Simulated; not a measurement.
# TiGe2Se3: one candidate of a structure search, part 3 of 4

Where does this trial cell of TiGe2Se3 go when cell and atoms are let free?

DFT PBE, scalar-relativistic, plane waves, PAW. Earlier steps stand in the parts before.

### 5 Full relaxation

The end of the coarse run is made exact in the group found at a tolerance of 0.06 Å and reduced to its primitive cell.

input.yaml

```yaml
crystal:
  lattice:
    - [5.1059734531, 0.0, 0.0]
    - [-2.5529867266, 4.4219027214, 0.0]
    - [0.0, 0.0, 5.3395224114]
  atoms:
    - { symbol: Ti, position: [0.0, 0.0, 0.0], spin: 0.71 }
    - { symbol: Ge, position: [0.3333333333, 0.6666666667, 0.5] }
    - { symbol: Ge, position: [0.6666666667, 0.3333333333, 0.5] }
    - { symbol: Se, position: [0.3333333333, 0.6666666667, 0.0] }
    - { symbol: Se, position: [0.6666666667, 0.3333333333, 0.0] }
    - { symbol: Se, position: [0.0, 0.0, 0.5] }
basis:
  ecutwfc: 420
kpoints:
  mp_grid: { grid: [12, 12, 8] }
hamiltonian:
  xc: pbe
scf:
  occupations: { method: gaussian, width: 0.1 }
output:
  forces: true
  stress: true
  eigenvalues: true
  populations: true
magnetization:
  spin_polarized: true
relax:
  adjacent_minimum: "off"
  f_tol: 0.01
  max_steps: 80
  cell: { stress_tol: 0.05 }
```

Started as:

```console
> dft run input.yaml --threads 1 --pin off --max-ram 2560MiB --backend cpu --events-out ev --progress --plain --runs-dir out
```

Output:

```text
Warning: RAYON_NUM_THREADS=1 ignored (pool sized by the plan → 1); use --threads N
Engine: dft, aarch64-unknown-linux-gnu
Pseudopotentials: kind: paw
Pseudopotential: Ti, paw, valence charge 12, recommended cutoff 420 eV (normal), Ti.paw
Pseudopotential: Ge, paw, valence charge 14, recommended cutoff 420 eV (normal), Ge.paw
Pseudopotential: Se, paw, valence charge 16, recommended cutoff 420 eV (normal), Se.paw
Functional definition: PBE
  parameter kappa = 0.804
  parameter beta = 0.06672455060314922
  exchange = pbe_x(kappa = kappa, mu = beta*pi^2/3)
  correlation = pbe_c(beta = beta)
Crystal: 6 atoms, lattice volume = 120.556 Å³
Basis set: ecut = 420 eV, 2351 PW (Γ), exchange–correlation on 72×72×72 points (8 copies of the dense FFT grid, shifted against one another)
Bands: 54, of which v1, the nominal top of the filled ones, is band 44 counted from 1 (43 counted from 0)
Symmetry: 24 space group operations
Space group: P6/mmm (ITA 191), of the structure as read, at distance tolerance 4.9e-5 Å
Magnetic group: BNS 191.233 (UNI 1463), of the structure as read, at distance tolerance 4.9e-5 Å
k-points: 95 of 1152
Non-local potential: Ti, projectors of the file, l = 0: 3, l = 1: 2, l = 2: 3, l = 3: 1
Non-local potential: Ge, projectors of the file, l = 0: 2, l = 1: 2, l = 2: 3, l = 3: 1
Non-local potential: Se, projectors of the file, l = 0: 2, l = 1: 2, l = 2: 3, l = 3: 1
PAW form: soft (Blöchl's): semilocal exchange-correlation on the pseudo side does not see the compensation charge
PAW one-centre angular grid: Ti, 590 points (default); XC on 64 Gauss nodes
PAW one-centre angular grid: Ge, 590 points (default); XC on 64 Gauss nodes
PAW one-centre angular grid: Se, 590 points (default); XC on 64 Gauss nodes
Initial density: superposition of atomic densities (chi_scale 0.1, normalization cell, long waves kept (reshape's long-wave potential 0.01 eV rms))
Starting moments: Σ|m| = 0.71 μB on 1 of 6 sites
Initial wavefunctions: pseudopotential atomic-orbital guess
Functional: x = pbe(κ = 0.804, μ = 0.2195149727645171), c = pbe(β = 0.06672455060314922)
SCF iter   1: F=—  HF=-27498.469841 eV  |F-HF|=—  |Δ(HF+E_count)|=         —  Δρ=2.64e-2 (↑2.64e-2 ↓2.08e-2)  dr2=6.39e0  dr2_m=3.96e-2  M=0.753 μB ∫|m|=0.904 μB  β_m=0.30  ethr=3.10e-3  ⟨swp⟩=5.4  Hψ=37089  notcnv=0  defer=25
Mixer restart at iter 1: flushing history
preconditioner: auto → Kerker (q_TF=auto, 2.589 Å⁻¹)  [metal: Δε(μ)=0.001 eV  Ē_g=15.027 eV  σ=0.100 eV  W_gap=0.00  n_scr=28 (ndim 8)  ℏωp=23.9 eV  f_vac=0.000  D(μ)=4.86/eV (n_scr^D=28)]
spin=Collinear: Kerker preconditioning applied to the charge; magnetization (m = ρ↑ − ρ↓) channel mixes plain (no charge-response kernel on spin).
SCF iter   2: F=—  HF=-27498.587796 eV  |F-HF|=—  |Δ(HF+E_count)|=   1.18e-1  Δρ=1.82e-2 (↑1.82e-2 ↓1.38e-2)  dr2=3.44e0  dr2_m=2.85e-2  M=0.824 μB ∫|m|=0.969 μB  β_m=0.59  ethr=3.10e-3  ⟨swp⟩=2.2  Hψ=13431  notcnv=0  defer=435
SCF iter   3: F=—  HF=-27498.084181 eV  |F-HF|=—  |Δ(HF+E_count)|=   5.04e-1  Δρ=5.15e-3 (↑4.69e-3 ↓5.15e-3)  dr2=2.58e-1  dr2_m=2.74e-3  M=0.954 μB ∫|m|=1.163 μB  β_m=0.71  ethr=3.10e-3  ⟨swp⟩=2.6  Hψ=13766  notcnv=0  defer=532
SCF iter   4: F=—  HF=-27498.103961 eV  |F-HF|=—  |Δ(HF+E_count)|=         —  Δρ=4.58e-3 (↑4.58e-3 ↓1.97e-3)  dr2=6.12e-2  dr2_m=3.30e-3  M=0.843 μB ∫|m|=1.155 μB  β_m=0.71  ethr=2.93e-4  ⟨swp⟩=2.4  Hψ=18720  notcnv=0  defer=495
Mixer restart at iter 4: flushing history
SCF iter   5: F=—  HF=-27498.121904 eV  |F-HF|=—  |Δ(HF+E_count)|=   1.79e-2  Δρ=1.36e-3 (↑1.36e-3 ↓1.15e-3)  dr2=8.88e-3  dr2_m=1.23e-4  M=0.840 μB ∫|m|=1.165 μB  β_m=0.76  ethr=6.96e-5  ⟨swp⟩=2.0  Hψ=19966  notcnv=0  defer=497
SCF iter   6: F=—  HF=-27498.120062 eV  |F-HF|=—  |Δ(HF+E_count)|=   1.84e-3  Δρ=5.72e-4 (↑5.72e-4 ↓5.44e-4)  dr2=1.13e-3  dr2_m=2.84e-5  M=0.838 μB ∫|m|=1.171 μB  β_m=0.72  ethr=1.01e-5  ⟨swp⟩=2.0  Hψ=15653  notcnv=0  defer=493
SCF iter   7: F=—  HF=-27498.119697 eV  |F-HF|=—  |Δ(HF+E_count)|=   3.65e-4  Δρ=6.29e-4 (↑6.29e-4 ↓2.20e-4)  dr2=7.52e-4  dr2_m=1.24e-4  M=0.846 μB ∫|m|=1.185 μB  β_m=0.86  ethr=1.28e-6  ⟨swp⟩=2.0  Hψ=15136  notcnv=0  defer=493
SCF iter   8: F=—  HF=-27498.120039 eV  |F-HF|=—  |Δ(HF+E_count)|=   3.42e-4  Δρ=2.49e-4 (↑2.49e-4 ↓1.15e-4)  dr2=2.36e-4  dr2_m=1.05e-5  M=0.846 μB ∫|m|=1.187 μB  β_m=0.93  ethr=8.55e-7  ⟨swp⟩=2.0  Hψ=11259  notcnv=0  defer=493
SCF iter   9: F=—  HF=-27498.120062 eV  |F-HF|=—  |Δ(HF+E_count)|=   2.27e-5  Δρ=1.36e-4 (↑1.36e-4 ↓5.01e-5)  dr2=4.89e-5  dr2_m=3.06e-6  M=0.843 μB ∫|m|=1.184 μB  β_m=0.79  ethr=2.68e-7  ⟨swp⟩=2.0  Hψ=18682  notcnv=0  defer=493
SCF iter  10: F=—  HF=-27498.120053 eV  |F-HF|=—  |Δ(HF+E_count)|=   9.69e-6  Δρ=1.91e-5 (↑1.91e-5 ↓1.68e-5)  dr2=2.41e-6  dr2_m=1.41e-8  M=0.843 μB ∫|m|=1.185 μB  β_m=0.85  ethr=5.55e-8  ⟨swp⟩=2.0  Hψ=18449  notcnv=0  defer=493
SCF iter  11: F=—  HF=-27498.120052 eV  |F-HF|=—  |Δ(HF+E_count)|=   8.96e-8  Δρ=8.99e-6 (↑8.99e-6 ↓5.53e-6)  dr2=5.44e-7  dr2_m=1.10e-8  M=0.843 μB ∫|m|=1.185 μB  β_m=0.81  ethr=2.73e-9  ⟨swp⟩=2.0  Hψ=18672  notcnv=0  defer=493
SCF iter  12: F=—  HF=-27498.120052 eV  |F-HF|=—  |Δ(HF+E_count)|=   7.05e-8  Δρ=6.00e-6 (↑6.00e-6 ↓1.55e-6)  dr2=8.53e-8  dr2_m=9.81e-9  M=0.843 μB ∫|m|=1.185 μB  β_m=0.87  ethr=6.18e-10  ⟨swp⟩=2.6  Hψ=16046  notcnv=0  defer=493
SCF iter  13: F=—  HF=-27498.120052 eV  |F-HF|=—  |Δ(HF+E_count)|=   4.51e-9  Δρ=6.80e-7 (↑6.80e-7 ↓6.62e-7)  dr2=2.92e-9  dr2_m=7.12e-11  M=0.843 μB ∫|m|=1.185 μB  β_m=0.93  ethr=9.70e-11  ⟨swp⟩=2.0  Hψ=14839  notcnv=0  defer=493
SCF iter  14: F=-27498.120052 eV  HF=-27498.120052 eV  |F-HF|=6.55e-11  |Δ(HF+E_count)|=  2.55e-11  Δρ=1.85e-7 (↑1.85e-7 ↓1.73e-7)  dr2=2.32e-10  dr2_m=5.68e-12  M=0.843 μB ∫|m|=1.185 μB  ethr=3.32e-12  ⟨swp⟩=6.9  Hψ=32516  notcnv=0
SCF 1 converged in 14 iterations: F = -27498.120052 eV  dr2 = 2.32e-10
relax step   1: F+E_penalty+E_count = -27498.12005238 eV  Δ(F+E_penalty+E_count) = +0.000e0 eV  max|allowed force component| = 5.320e-17 eV/Å  Δτ_max = 0.0000 Å  P = -0.056 GPa  Ω = 120.556 Å³  (14 SCF iters, dr2 threshold 1.00e-7 eV, accepted)
[... 20 lines left out ...]
relax step   2: F+E_penalty+E_count = -27498.12190623 eV  Δ(F+E_penalty+E_count) = -1.854e-3 eV  max|allowed force component| = 8.943e-17 eV/Å  Δτ_max = 0.0000 Å  P = +0.429 GPa  Ω = 119.680 Å³  energy of the carried Pulay correction = +1.006e-4 eV  (10 SCF iters, dr2 threshold 6.00e-7 eV, accepted)
[... 14 lines left out ...]
relax step   3: F+E_penalty+E_count = -27498.12316881 eV  Δ(F+E_penalty+E_count) = -1.263e-3 eV  max|allowed force component| = 6.630e-17 eV/Å  Δτ_max = 0.0000 Å  P = +0.013 GPa  Ω = 120.380 Å³  energy of the carried Pulay correction = +2.021e-5 eV  (8 SCF iters, dr2 threshold 6.00e-7 eV, accepted)
[... 15 lines left out ...]
relax step   4: F+E_penalty+E_count = -27498.12314182 eV  Δ(F+E_penalty+E_count) = +2.699e-5 eV  max|allowed force component| = 1.118e-16 eV/Å  Δτ_max = 0.0000 Å  P = +0.013 GPa  Ω = 120.380 Å³  stress off target by 3.31e-2 GPa  SCF on the basis re-selected at this cell (its energy is not comparable with the rows above)  (10 SCF iters)
basis re-selected at this cell: Δ(F+E_penalty+E_count) = +2.699e-5 eV, ΔP = -0.000 GPa vs the last step (what re-selecting the basis moved, of the pressure what is left beyond the Pulay correction that the steps carried, after the strain that the cell walked since its last selection, with what the two solves' SCF thresholds leave and, on support functions, any second-order correction that the steps lacked; it is no measure of the basis error at this ecutwfc). This SCF's stress stands 3.31e-2 GPa from its target on what of the cell is left free (relax.cell.stress_tol is 5.00e-2 GPa) and its largest allowed force component is 1.12e-16 eV/Å (relax.f_tol is 1.00e-2 eV/Å): within both
SCF converged after 10 iterations
Magnetization: 0.8498 μB (44.4249 up, 43.5751 down)
Absolute magnetization: 1.1735 μB (∫|ρ↑−ρ↓|, with the PAW one-centre terms)
Spin contamination: 0.0659 ħ² per cell (⟨S²⟩ above its minimum at these occupations)
Per-site moments (μB) at R_I (Å): [(0.7691484374670909, 1.1067568601766211), (0.0034920064702498267, 1.1067568601766211), (0.003492006470250068, 1.1067568601766211), (-0.04720945763289142, 1.1067568601766211), (-0.04720945763289122, 1.1067568601766211), (-0.037904292700863026, 1.1067568601766211)]
Free energy (F): -27498.123142 eV
Harris-Foulkes:  -27498.123142 eV  (|F-HF|=3.64e-11)
Internal energy: -27498.108389 eV  (E = F + TS)
E sigma→0 (E₀):  -27498.115765 eV
Entropy (-TS):   -0.014753 eV (-2.459 meV/atom)
Fermi energy:    11.292115 eV
--- Per-component energies (eV) ---
  E_band       = -1447.278745
  E_kinetic    = 845.357885
  E_local      = -11692.504065  (includes V_loc(G=0)·N_el)
  E_nonlocal   = -946.469375
  E_hartree    = 5508.734968
  E_xc         = -561.108930
  E_vxc        = -545.332030  (∫ρ·V_xc dr)
  E_paw        = -10813.698536  (= ΣΔE_a)
  E_vpaw       = -125.799952  (= ΣTr[D̂ρ^β])
  E_aug_tail   = -0.001203  (compensation charges beyond the density's cutoff)
  E_ewald      = -9838.419133
  E_smearing   = -0.014753  (= −TS)
  E_closure    = 0.000000  (closes the sum)
  Σ components = -27498.123142   (vs F -27498.123142, Δ=0.00e0)
--- Forces (eV/Å), atoms counted from 1 ---
  atom   1  Ti    -0.00000000     0.00000000     0.00000000
  atom   2  Ge    -0.00000000    -0.00000000     0.00000000
  atom   3  Ge     0.00000000    -0.00000000     0.00000000
  atom   4  Se    -0.00000000     0.00000000     0.00000000
  atom   5  Se     0.00000000    -0.00000000     0.00000000
  atom   6  Se     0.00000000    -0.00000000     0.00000000
  max |Σ_I F_I| component: 4.63e-18 eV/Å
--- Stress (GPa, compression-positive) ---
        0.002629       0.000000       0.000000
        0.000000       0.002629       0.000000
        0.000000       0.000000       0.033078
  P = ⅓ Tr σ = 0.0128 GPa (0.128 kbar)
--- Band table (eV; the first three rows and the last of 190) ---
  k-point 0 ↑: bands = ["-46.7389", "-37.2078", "-37.2078", "-37.1384", "-37.1384", "-37.1217", "-36.7994", "-36.7930", "-36.7860", "-36.7860", "-36.7832", "-36.7832", "-36.7629", "-36.7629", "-36.7571", "-36.7571", "-23.1349", "-22.9161", "-22.9161", "-13.7141", "-13.6782", "-13.6782", "-13.6688", "-13.6561", "-13.6561", "-13.6545", "-13.6545", "-13.6261", "-13.6261", "-3.9133", "-2.2919", "-0.7119", "3.1200", "4.7496", "6.0353", "6.0353", "6.2932", "6.8645", "6.8645", "7.8829", "8.6961", "9.7943", "9.7943", "10.2914", "10.2914", "10.8183", "10.8183", "11.8772", "12.9094", "12.9094", "13.9909", "16.1112", "16.1112", "16.9633"]
[... 3 lines left out ...]
--- Relaxed structure (3 steps of the walk, 3 accepted, 1 SCFs on fresh bases) ---
  F+E_penalty+E_count = -27498.12314182 eV   max|allowed force component| = 1.118e-16 eV/Å   (the final SCF, on the basis selected at the relaxed cell)
  cell:  # Å, volume = 120.3797 Å³
    - [5.089583380875897, 2.8774775260141212e-11, -5.640098114636623e-34]
    - [-2.5447916904628682, 4.40770850250323, -6.278108817782186e-35]
    - [-6.245023887733699e-34, -4.163349258489133e-34, 5.366093867523012]
  atoms:
    - { symbol: Ti, position: [1.4333019062701059e-35, 1.2098424000014332e-35, -2.4954215097227133e-35] }
    - { symbol: Ge, position: [0.3333333333333333, 0.6666666666666666, 0.49999999999999994] }
    - { symbol: Ge, position: [0.6666666666666665, 0.3333333333333333, 0.49999999999999994] }
    - { symbol: Se, position: [0.3333333333333333, 0.6666666666666666, 5.479281859491539e-36] }
    - { symbol: Se, position: [0.6666666666666665, 0.3333333333333333, 5.4792818594915335e-36] }
    - { symbol: Se, position: [-8.742037202786794e-35, -2.419684799450873e-36, 0.49999999999999994] }
--- Löwdin populations: 6 sites ---
  site symbol       q [e]    m [muB]
     0     Ti     11.2473     1.0047
     1     Ge     13.9468     0.0077
     2     Ge     13.9468     0.0077
     3     Se     16.2164    -0.0675
     4     Se     16.2164    -0.0675
     5     Se     16.1314    -0.0596
  spilling = 0.003351 (of n_electrons = 88.000000)
```

Run time: 5.8 min. Hardware: 1 thread of Arm Neoverse V2, shared host; peak memory 1 GiB.

Step by step:

```
step  energy from step 1 (eV/cell)  largest force component (eV/Å)  pressure (GPa)  volume (Å³)
   1                        0.0000                          0.0000           -0.06       120.56
   2                       -0.0019                          0.0000            0.43       119.68
   3                       -0.0031                          0.0000            0.01       120.38
   4                       -0.0031                          0.0000            0.01       120.38
```

Step 1 is the start. Step 4 repeats the geometry before it on a plane-wave basis chosen anew for that cell, so its energy need not be comparable with the rows above.

|  | before | after | change |
| --- | --- | --- | --- |
| a (Å) | 5.106 | 5.090 | -0.3 % |
| b (Å) | 5.106 | 5.090 | -0.3 % |
| c (Å) | 5.340 | 5.366 | +0.5 % |
| volume (Å³/atom) | 20.09 | 20.06 | -0.1 % |
| shortest distance (Å) | 2.670 | 2.683 | +0.5 % |
| space group (0.01 Å) | P6/mmm | P6/mmm | same |

The run keeps the 24 symmetry operations of the start, so it could not have lowered the symmetry.

By site:

```csv
atom,moment in the atom's sphere (μB),Löwdin electrons
Ti1,0.77,11.25
Ge2,0.00,13.95
Ge3,0.00,13.95
Se4,-0.05,16.22
Se5,-0.05,16.22
Se6,-0.04,16.13
```

The Löwdin counts miss 0.30 of the 88 electrons, which the atomic orbitals do not span, so they are no charges.

(Part 3 of 4 ends here.)
